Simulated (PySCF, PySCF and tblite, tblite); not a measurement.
# C₄H₁₁NSi₂: a path driven as rotation about a bond, and NMR exchange

Aim: the barrier and rate of rotation about a bond in C₄H₁₁NSi₂ (`C[SiH2]N([SiH3])C1=CC1`), and what it does to NMR lines.

Programs: PySCF 2.14.0 with density-fitted response routines of our own, and tblite 0.8.0. All values are computed, except where a source is named. Atoms count from 0 throughout.

## Step 1: The molecule as given

18 atoms, charge 0, multiplicity 1; geometry from: force field or distance geometry start.

Bonds of the start (Å): C0–H7 1.09, C0–H8 1.09, C0–H9 1.10, C0–Si1 1.87, C4–C5 1.29, C4–C6 1.43, C5–C6 1.44, C5–H15 1.07, C6–H16 1.08, C6–H17 1.08, N2–C4 1.34, N2–Si3 1.71, Si1–H10 1.48, Si1–H11 1.48, Si1–N2 1.71, Si3–H12 1.49, Si3–H13 1.48, Si3–H14 1.48.

## Step 2: GFN2-xTB relaxation, start minimum

The job: settings as JSON, then the geometry in Å.

```
{"job": {"xc": "GFN2-xTB", "basis": "xTB", "kind": "relax"}, "charge": 0, "multiplicity": 1}
C      2.340100    -0.530300    -0.167300
Si     0.979400     0.391000    -1.050000
N     -0.369900     0.480200    -0.010800
Si    -0.403000     2.028900     0.720800
C     -1.265200    -0.490900     0.221500
C     -2.313500    -1.037700     0.748300
C     -1.550600    -1.834600    -0.181000
H      2.007600    -1.519700     0.146000
H      3.207900    -0.657100    -0.815200
H      2.658200     0.004900     0.734400
H      1.456100     1.716300    -1.498900
H      0.575200    -0.371600    -2.249400
H      0.867900     2.251400     1.466300
H     -1.508900     2.069300     1.709000
H     -0.630400     3.082600    -0.290300
H     -3.144700    -0.970100     1.415700
H     -0.934500    -2.614200     0.245100
H     -1.980600    -1.992100    -1.155900
```

On the command line:

```console
> OMP_NUM_THREADS=1 python ens_run.py task.json out
```

This one command runs the whole study; its stages follow in the order run.

The log of the run:

```text
step      E/eV     max force
  0    -557.69283    3.069
  1    -557.85394    3.201
  2    -557.97307    1.756
  3    -558.02864    0.615
  4    -558.06345    0.401
  5    -558.08759    0.360
  6    -558.10394    0.317
  7    -558.11468    0.210
  8    -558.12108    0.216
  9    -558.12812    0.249
 10    -558.13653    0.241
 11    -558.14431    0.191
 12    -558.14953    0.146
 13    -558.15314    0.145
 14    -558.15675    0.146
 15    -558.16069    0.165
 16    -558.16419    0.185
 17    -558.16702    0.144
 18    -558.16965    0.119
 19    -558.17234    0.122
 20    -558.17494    0.110
 21    -558.17737    0.096
 22    -558.17971    0.101
 23    -558.18185    0.106
 24    -558.18340    0.089
 25    -558.18433    0.067
 26    -558.18494    0.055
 27    -558.18538    0.055
 28    -558.18568    0.046
 29    -558.18586    0.032
 30    -558.18598    0.025
 31    -558.18607    0.019
 32    -558.18612    0.019
 33    -558.18616    0.017
 34    -558.18619    0.013
 35    -558.18624    0.020
 36    -558.18628    0.020
 37    -558.18631    0.014
 38    -558.18634    0.015
 39    -558.18639    0.017
 40    -558.18644    0.020
 41    -558.18648    0.019
 42    -558.18651    0.012
 43    -558.18653    0.011
 44    -558.18656    0.016
 45    -558.18660    0.020
 46    -558.18665    0.021
 47    -558.18669    0.015
 48    -558.18672    0.013
 49    -558.18675    0.017
 50    -558.18679    0.023
 51    -558.18686    0.025
 52    -558.18693    0.024
 53    -558.18700    0.019
 54    -558.18705    0.015
 55    -558.18710    0.016
 56    -558.18713    0.013
 57    -558.18715    0.012
 58    -558.18718    0.014
 59    -558.18721    0.017
 60    -558.18724    0.016
 61    -558.18726    0.009
 62    -558.18727    0.008
 63    -558.18728    0.008
 64    -558.18729    0.012
 65    -558.18731    0.014
 66    -558.18733    0.012
 67    -558.18734    0.008
 68    -558.18735    0.009
 69    -558.18736    0.014
 70    -558.18737    0.009
 71    -558.18739    0.011
 72    -558.18741    0.011
 73    -558.18742    0.010
 74    -558.18744    0.009
 75    -558.18745    0.011
 76    -558.18747    0.013
 77    -558.18749    0.010
 78    -558.18750    0.009
 79    -558.18751    0.010
 80    -558.18753    0.013
 81    -558.18756    0.020
 82    -558.18758    0.017
 83    -558.18760    0.008
 84    -558.18761    0.007
 85    -558.18762    0.007
 86    -558.18763    0.009
 87    -558.18764    0.008
 88    -558.18765    0.009
 89    -558.18766    0.011
 90    -558.18768    0.012
 91    -558.18770    0.010
 92    -558.18773    0.011
 93    -558.18774    0.009
 94    -558.18776    0.008
 95    -558.18777    0.008
 96    -558.18778    0.007
 97    -558.18779    0.007
 98    -558.18781    0.008
 99    -558.18782    0.010
100    -558.18784    0.009
101    -558.18786    0.008
102    -558.18787    0.010
103    -558.18788    0.009
104    -558.18790    0.008
105    -558.18792    0.013
106    -558.18794    0.015
107    -558.18797    0.012
108    -558.18799    0.012
109    -558.18801    0.009
110    -558.18803    0.009
111    -558.18804    0.009
112    -558.18806    0.010
113    -558.18809    0.014
114    -558.18812    0.013
115    -558.18815    0.012
116    -558.18817    0.011
117    -558.18819    0.009
118    -558.18820    0.008
119    -558.18822    0.009
120    -558.18823    0.010
121    -558.18825    0.010
122    -558.18827    0.013
123    -558.18831    0.019
124    -558.18836    0.019
125    -558.18841    0.017
126    -558.18846    0.018
127    -558.18852    0.020
128    -558.18861    0.033
129    -558.18875    0.038
130    -558.18892    0.034
131    -558.18912    0.042
132    -558.18933    0.052
133    -558.18958    0.059
134    -558.18997    0.062
135    -558.19060    0.082
136    -558.19104    0.080
137    -558.19152    0.050
138    -558.19171    0.116
139    -558.19243    0.082
140    -558.19277    0.057
141    -558.19357    0.072
142    -558.19405    0.070
143    -558.19472    0.066
144    -558.19517    0.047
145    -558.19559    0.052
146    -558.19603    0.044
147    -558.19676    0.060
148    -558.19711    0.043
149    -558.19758    0.048
150    -558.19789    0.037
151    -558.19798    0.067
152    -558.19830    0.037
153    -558.19856    0.037
154    -558.19951    0.050
155    -558.19994    0.069
156    -558.20048    0.055
157    -558.20098    0.053
158    -558.20171    0.062
159    -558.20208    0.049
160    -558.20236    0.045
161    -558.20256    0.037
162    -558.20267    0.030
163    -558.20280    0.034
164    -558.20291    0.028
165    -558.20303    0.022
166    -558.20314    0.019
167    -558.20324    0.017
168    -558.20327    0.030
169    -558.20335    0.025
170    -558.20340    0.017
171    -558.20349    0.020
172    -558.20353    0.024
173    -558.20361    0.028
174    -558.20371    0.025
175    -558.20386    0.026
176    -558.20397    0.018
177    -558.20404    0.017
178    -558.20410    0.018
179    -558.20417    0.023
180    -558.20424    0.036
181    -558.20430    0.026
182    -558.20437    0.022
183    -558.20447    0.019
184    -558.20452    0.018
185    -558.20458    0.017
186    -558.20462    0.017
187    -558.20465    0.012
188    -558.20467    0.008
189    -558.20469    0.008
190    -558.20471    0.009
191    -558.20473    0.009
192    -558.20475    0.008
193    -558.20476    0.009
194    -558.20478    0.009
195    -558.20479    0.010
196    -558.20481    0.008
197    -558.20483    0.008
198    -558.20485    0.007
199    -558.20486    0.008
200    -558.20487    0.007
201    -558.20488    0.006
202    -558.20489    0.009
203    -558.20492    0.012
204    -558.20495    0.018
205    -558.20499    0.018
206    -558.20502    0.016
207    -558.20505    0.011
208    -558.20507    0.014
209    -558.20510    0.012
210    -558.20515    0.015
211    -558.20517    0.013
212    -558.20519    0.010
213    -558.20522    0.010
214    -558.20525    0.010
215    -558.20529    0.011
216    -558.20532    0.011
217    -558.20533    0.010
218    -558.20535    0.009
219    -558.20537    0.010
220    -558.20539    0.011
221    -558.20541    0.008
222    -558.20542    0.005
223    -558.20542    0.005
224    -558.20543    0.005
225    -558.20543    0.005
226    -558.20544    0.005
227    -558.20544    0.006
228    -558.20545    0.005
229    -558.20545    0.005
230    -558.20545    0.005
231    -558.20546    0.004
232    -558.20546    0.002
```

Gain 0.513 eV; displacement 0.60 Å root mean square.

## Step 3: Relaxed scan, rotation

The job: settings as JSON, then the geometry in Å.

```
{"job": {"xc": "GFN2-xTB", "basis": "xTB", "coordinate": [["t", [5, 4, 2, 1], 0.25], ["t", [5, 4, 2, 3], 0.25], ["t", [6, 4, 2, 1], 0.25], ["t", [6, 4, 2, 3], 0.25]], "kind": "drive"}, "charge": 0, "multiplicity": 1}
C      2.310592    -0.713603    -0.399200
Si     0.975049     0.371147    -1.197594
N     -0.309801     0.685463    -0.038035
Si    -0.668657     2.174206     0.808595
C     -1.083079    -0.377683     0.292503
C     -2.054285    -0.932003     0.960508
C     -1.307033    -1.825298     0.002059
H      1.903834    -1.672485    -0.089371
H      3.121547    -0.908956    -1.094283
H      2.735863    -0.237290     0.480695
H      1.489601     1.692535    -1.555357
H      0.367809    -0.298936    -2.351212
H     -0.407463     1.979621     2.237311
H     -2.078892     2.491981     0.582320
H      0.221821     3.174493     0.230895
H     -2.842774    -0.900298     1.668211
H     -0.612618    -2.570639     0.385234
H     -1.770272    -2.125937    -0.934938
```

The log of the run:

```text
point  coordinate     E/eV
  0     14.200     -558.18960
  1     29.000     -558.15223
  2     43.900     -558.09572
  3     58.900     -558.03331
  4     74.200     -557.98462
  5     89.400     -557.96573
  6    104.700     -557.98206
  7    119.800     -558.02328
  8    135.000     -558.08727
  9    149.800     -558.14006
 10    164.700     -558.18255
 11    179.400     -558.19700
```

The highest point is number 5, 5.2 kcal/mol above the first.

## Step 4: Nudged elastic band, leg 1

Changed since step 3:

```diff
@@ -1,2 +1,2 @@
-{"job": {"xc": "GFN2-xTB", "basis": "xTB", "coordinate": [["t", [5, 4, 2, 1], 0.25], ["t", [5, 4, 2, 3], 0.25], ["t", [6, 4, 2, 1], 0.25], ["t", [6, 4, 2, 3], 0.25]], "kind": "drive"}, "charge": 0, "multiplicity": 1}
+{"job": {"xc": "GFN2-xTB", "basis": "xTB", "kind": "neb"}, "charge": 0, "multiplicity": 1}
 C      2.310592    -0.713603    -0.399200
```

The log of the run:

```text
image   E - E0 / eV
  0       0.0000
  1       0.0716
  2       0.2072
  3       0.2348
  4       0.1269
  5       0.0228
  6      -0.0001
```

The highest point is number 3, 5.4 kcal/mol above the first.

## Step 5: Saddle search, leg 1

The job: settings as JSON, then the geometry in Å.

```
{"job": {"xc": "GFN2-xTB", "basis": "xTB", "kind": "saddle"}, "charge": 0, "multiplicity": 1}
C      2.230585    -0.590298    -0.756754
Si     0.793681     0.477594    -1.390822
N     -0.390206     0.723183    -0.122805
Si    -0.354610     1.917186     1.144432
C     -1.200626    -0.360809     0.103964
C     -2.243404    -1.091471    -0.144511
C     -1.304924    -1.622521     0.912664
H      1.880635    -1.555050    -0.397449
H      2.963261    -0.777173    -1.535716
H      2.741348    -0.100005     0.068617
H      1.246984     1.819034    -1.753331
H      0.079303    -0.184782    -2.485497
H      0.184645     1.366876     2.393622
H     -1.741669     2.338348     1.348087
H      0.510016     2.977937     0.640011
H     -3.146433    -1.293764    -0.664222
H     -1.585129    -1.575576     1.960108
H     -0.663456    -2.468710     0.679603
```

The log of the run:

```text
step      E/eV     max force
  0    -557.97063   0.0273
  1    -557.97043   0.0471
  2    -557.96731   0.1020
  3    -557.97020   0.0279
  4    -557.96887   0.0236
  5    -557.96714   0.0636
  6    -557.96819   0.0084
  7    -557.96751   0.0215
  8    -557.96732   0.0152
  9    -557.96736   0.0091
 10    -557.96738   0.0119
 11    -557.96738   0.0014
lowest wavenumbers (cm-1): -83.4 21.8 68.5 103.1 110.9 125.1
```

Point group C1; 1 imaginary mode, 83i cm⁻¹, carried by C6, C5, H15, H17. Steps downhill from it reached both ends.

## Step 6: Saddle search, other pyramid

The job: settings as JSON, then the geometry in Å.

```
{"job": {"xc": "GFN2-xTB", "basis": "xTB", "kind": "saddle"}, "charge": 0, "multiplicity": 1}
C     -2.318270     2.978182     0.319319
Si    -0.708677     2.130275     0.863022
N     -0.365739     0.721465    -0.119693
Si     0.563252     0.638684    -1.590265
C     -1.175149    -0.363162     0.114988
C     -2.275490    -1.030231    -0.046943
C     -1.251196    -1.663722     0.864224
H     -3.163927     2.298705     0.388448
H     -2.538664     3.841446     0.940157
H     -2.256633     3.319074    -0.711189
H      0.446105     3.007105     0.676868
H     -0.821166     1.640838     2.241065
H     -0.299572     0.755011    -2.773357
H      1.232523    -0.662706    -1.593592
H      1.494363     1.758090    -1.513781
H     -3.242489    -1.157134    -0.466216
H     -1.413150    -1.662838     1.938360
H     -0.684961    -2.524366     0.518908
```

The log of the run:

```text
step      E/eV     max force
  0    -557.95838   0.0996
  1    -557.96202   0.0556
  2    -557.96324   0.0442
  3    -557.96405   0.0688
  4    -557.96380   0.1068
  5    -557.96495   0.1138
  6    -557.96741   0.0347
  7    -557.96879   0.0521
  8    -557.96954   0.0732
  9    -557.97111   0.0667
 10    -557.97148   0.1719
 11    -557.97217   0.0320
 12    -557.97320   0.0248
 13    -557.97450   0.0254
 14    -557.97570   0.0384
 15    -557.97663   0.0471
 16    -557.97827   0.0347
 17    -557.97925   0.0935
 18    -557.97884   0.0118
 19    -557.97951   0.0208
 20    -557.98010   0.0205
 21    -557.98082   0.0291
 22    -557.98130   0.0360
 23    -557.98165   0.0432
 24    -557.98179   0.0248
 25    -557.98119   0.1518
 26    -557.98199   0.0168
 27    -557.98206   0.0285
 28    -557.98208   0.0081
 29    -557.98209   0.0090
 30    -557.98210   0.0041
 31    -557.98210   0.0000
lowest wavenumbers (cm-1): -80.8 28.9 68.5 101.0 116.4 133.1
```

Point group C1; 1 imaginary mode, 81i cm⁻¹, carried by C6, C5, H15, H17. It was not shown to link both ends.

## Step 7: Shieldings, start: PBE0/pcSseg-1

The job: settings as JSON, then the geometry in Å.

```
{"job": {"kind": "nmr", "xc": "PBE0", "basis": "pcSseg-1", "pop": false}, "charge": 0, "multiplicity": 1}
C      2.310592    -0.713603    -0.399200
Si     0.975049     0.371147    -1.197594
N     -0.309801     0.685463    -0.038035
Si    -0.668657     2.174206     0.808595
C     -1.083079    -0.377683     0.292503
C     -2.054285    -0.932003     0.960508
C     -1.307033    -1.825298     0.002059
H      1.903834    -1.672485    -0.089371
H      3.121547    -0.908956    -1.094283
H      2.735863    -0.237290     0.480695
H      1.489601     1.692535    -1.555357
H      0.367809    -0.298936    -2.351212
H     -0.407463     1.979621     2.237311
H     -2.078892     2.491981     0.582320
H      0.221821     3.174493     0.230895
H     -2.842774    -0.900298     1.668211
H     -0.612618    -2.570639     0.385234
H     -1.770272    -2.125937    -0.934938
```

The log of the run:

```text
coarse grid: 15480 points
cycle   1  E = -792.0841677674  dE =  7.957e-01  |g| = 4.777e-01  |ddm| = 3.840e+00
cycle   2  E = -792.0707962399  dE =  1.337e-02  |g| = 5.310e-01  |ddm| = 9.310e-01
cycle   3  E = -792.1403453796  dE = -6.955e-02  |g| = 4.477e-02  |ddm| = 5.317e-01
cycle   4  E = -792.1405267597  dE = -1.814e-04  |g| = 3.669e-02  |ddm| = 7.207e-02
cycle   5  E = -792.1408391991  dE = -3.124e-04  |g| = 8.466e-03  |ddm| = 3.613e-02
cycle   6  E = -792.1408526641  dE = -1.347e-05  |g| = 3.436e-03  |ddm| = 9.380e-03
cycle   7  E = -792.1408552310  dE = -2.567e-06  |g| = 3.457e-04  |ddm| = 2.957e-03
final grid: 138768 points
cycle   8  E = -792.1795809929  dE = -2.637e-05  |g| = 7.208e-03  |ddm| = 3.293e-02
cycle   9  E = -792.1795753788  dE =  5.614e-06  |g| = 8.693e-03  |ddm| = 1.527e-02
cycle  10  E = -792.1795938092  dE = -1.843e-05  |g| = 1.188e-03  |ddm| = 8.269e-03
cycle  11  E = -792.1795941127  dE = -3.035e-07  |g| = 3.189e-04  |ddm| = 1.250e-03
cycle  12  E = -792.1795941374  dE = -2.470e-08  |g| = 4.484e-05  |ddm| = 3.619e-04
cycle  13  E = -792.1795941378  dE = -3.988e-10  |g| = 1.713e-05  |ddm| = 6.080e-05
converged SCF energy = -792.1795941378

GIAO shielding tensors (ppm)
atom      isotropic    diamagn.    paramagn.     s11        s22        s33       span
  0 C      185.710     255.019     -69.309    175.676    184.756    196.698     21.022
  1 Si     370.518     881.730    -511.212    326.964    373.561    411.028     84.064
  2 N      212.562     332.780    -120.218    145.944    228.590    263.151    117.207
  3 Si     400.325     880.913    -480.587    362.857    369.955    468.164    105.307
  4 C       55.210     249.323    -194.113    -83.774    104.030    145.373    229.146
  5 C      113.208     258.693    -145.485      9.719    150.011    179.895    170.176
  6 C      174.030     250.239     -76.209    140.544    149.539    232.007     91.462
  7 H       31.106      32.777      -1.671     26.274     30.217     36.828     10.554
  8 H       31.716      29.028       2.688     27.494     27.809     39.845     12.351
  9 H       31.317      31.756      -0.438     27.160     29.292     37.501     10.341
 10 H       26.854      30.828      -3.974     22.818     26.538     31.206      8.388
 11 H       26.549      30.496      -3.947     22.914     25.059     31.673      8.759
 12 H       26.948      29.949      -3.001     23.382     25.093     32.369      8.987
 13 H       26.963      29.401      -2.438     23.456     24.986     32.447      8.991
 14 H       26.957      30.224      -3.267     23.117     26.294     31.459      8.341
 15 H       26.321      33.681      -7.360     22.733     24.647     31.582      8.849
 16 H       30.154      31.163      -1.009     25.591     27.044     37.826     12.235
 17 H       30.113      30.409      -0.296     25.343     26.482     38.513     13.171
```

Run time: 69 s. Hardware: 1 thread of Intel Xeon at 2.50GHz, shared host; peak memory 0.78 GiB.

In short: HOMO -6.02 eV, LUMO 0.30 eV; dipole 1.22 D.

## Step 8: Shieldings, saddle of leg 1: PBE0/pcSseg-1

The job: settings as JSON, then the geometry in Å.

```
{"job": {"kind": "nmr", "xc": "PBE0", "basis": "pcSseg-1", "pop": false}, "charge": 0, "multiplicity": 1}
C      2.242572    -0.656493    -0.748842
Si     0.852262     0.485257    -1.356123
N     -0.365739     0.721465    -0.119693
Si    -0.430451     1.962397     1.100290
C     -1.175149    -0.363162     0.114988
C     -2.275490    -1.030231    -0.046943
C     -1.251196    -1.663722     0.864224
H      1.854629    -1.630068    -0.460300
H      2.988289    -0.815812    -1.521992
H      2.748507    -0.236825     0.117104
H      1.353004     1.826867    -1.649974
H      0.153634    -0.112219    -2.498991
H      0.179628     1.507388     2.356663
H     -1.845388     2.264579     1.319816
H      0.311488     3.084918     0.538720
H     -3.242489    -1.157134    -0.466216
H     -1.413150    -1.662838     1.938360
H     -0.684961    -2.524366     0.518908
```

The log of the run:

```text
coarse grid: 15480 points
cycle   1  E = -792.0711860807  dE =  7.880e-01  |g| = 4.838e-01  |ddm| = 3.823e+00
cycle   2  E = -792.0587837163  dE =  1.240e-02  |g| = 5.368e-01  |ddm| = 8.980e-01
cycle   3  E = -792.1276070540  dE = -6.882e-02  |g| = 4.750e-02  |ddm| = 5.099e-01
cycle   4  E = -792.1279178204  dE = -3.108e-04  |g| = 2.822e-02  |ddm| = 5.965e-02
cycle   5  E = -792.1280798760  dE = -1.621e-04  |g| = 7.687e-03  |ddm| = 3.009e-02
cycle   6  E = -792.1280907032  dE = -1.083e-05  |g| = 3.560e-03  |ddm| = 1.026e-02
cycle   7  E = -792.1280937017  dE = -2.999e-06  |g| = 5.290e-04  |ddm| = 3.381e-03
final grid: 138768 points
cycle   8  E = -792.1668048581  dE = -2.663e-05  |g| = 7.331e-03  |ddm| = 2.975e-02
cycle   9  E = -792.1667968115  dE =  8.047e-06  |g| = 9.361e-03  |ddm| = 1.581e-02
cycle  10  E = -792.1668177375  dE = -2.093e-05  |g| = 1.714e-03  |ddm| = 9.304e-03
cycle  11  E = -792.1668184229  dE = -6.854e-07  |g| = 2.543e-04  |ddm| = 1.729e-03
cycle  12  E = -792.1668184382  dE = -1.529e-08  |g| = 5.026e-05  |ddm| = 3.142e-04
cycle  13  E = -792.1668184386  dE = -4.698e-10  |g| = 2.078e-05  |ddm| = 6.012e-05
converged SCF energy = -792.1668184386

GIAO shielding tensors (ppm)
atom      isotropic    diamagn.    paramagn.     s11        s22        s33       span
  0 C      187.377     255.051     -67.674    177.481    188.992    195.658     18.177
  1 Si     368.843     881.035    -512.192    317.358    370.147    419.024    101.666
  2 N      227.435     333.048    -105.613    193.186    224.640    264.479     71.293
  3 Si     400.649     880.558    -479.909    353.222    379.397    469.328    116.106
  4 C       47.915     245.062    -197.147    -93.571    105.608    131.708    225.280
  5 C       91.224     259.665    -168.441    -27.603    122.111    179.162    206.765
  6 C      174.261     251.595     -77.334    140.697    150.083    232.001     91.304
  7 H       31.030      32.804      -1.774     26.103     30.132     36.856     10.753
  8 H       31.868      28.907       2.961     27.754     27.941     39.911     12.157
  9 H       31.288      31.966      -0.678     27.265     29.375     37.223      9.958
 10 H       26.662      30.426      -3.763     22.862     25.905     31.221      8.359
 11 H       26.924      29.808      -2.884     22.953     25.964     31.853      8.899
 12 H       26.785      30.094      -3.309     23.055     25.111     32.190      9.136
 13 H       27.214      29.199      -1.984     23.511     25.517     32.615      9.103
 14 H       26.859      30.093      -3.234     23.551     25.658     31.367      7.815
 15 H       25.799      33.558      -7.759     21.841     25.225     30.330      8.489
 16 H       30.333      31.387      -1.054     25.267     27.505     38.226     12.959
 17 H       30.552      31.819      -1.267     25.567     28.102     37.985     12.418
```

Wall time 63 s (1 thread of Intel Xeon at 2.50GHz, shared host); peak memory 0.83 GiB.

Key values: HOMO -6.80 eV, LUMO 0.16 eV; dipole 0.59 D.

[end of part 1 of 2]
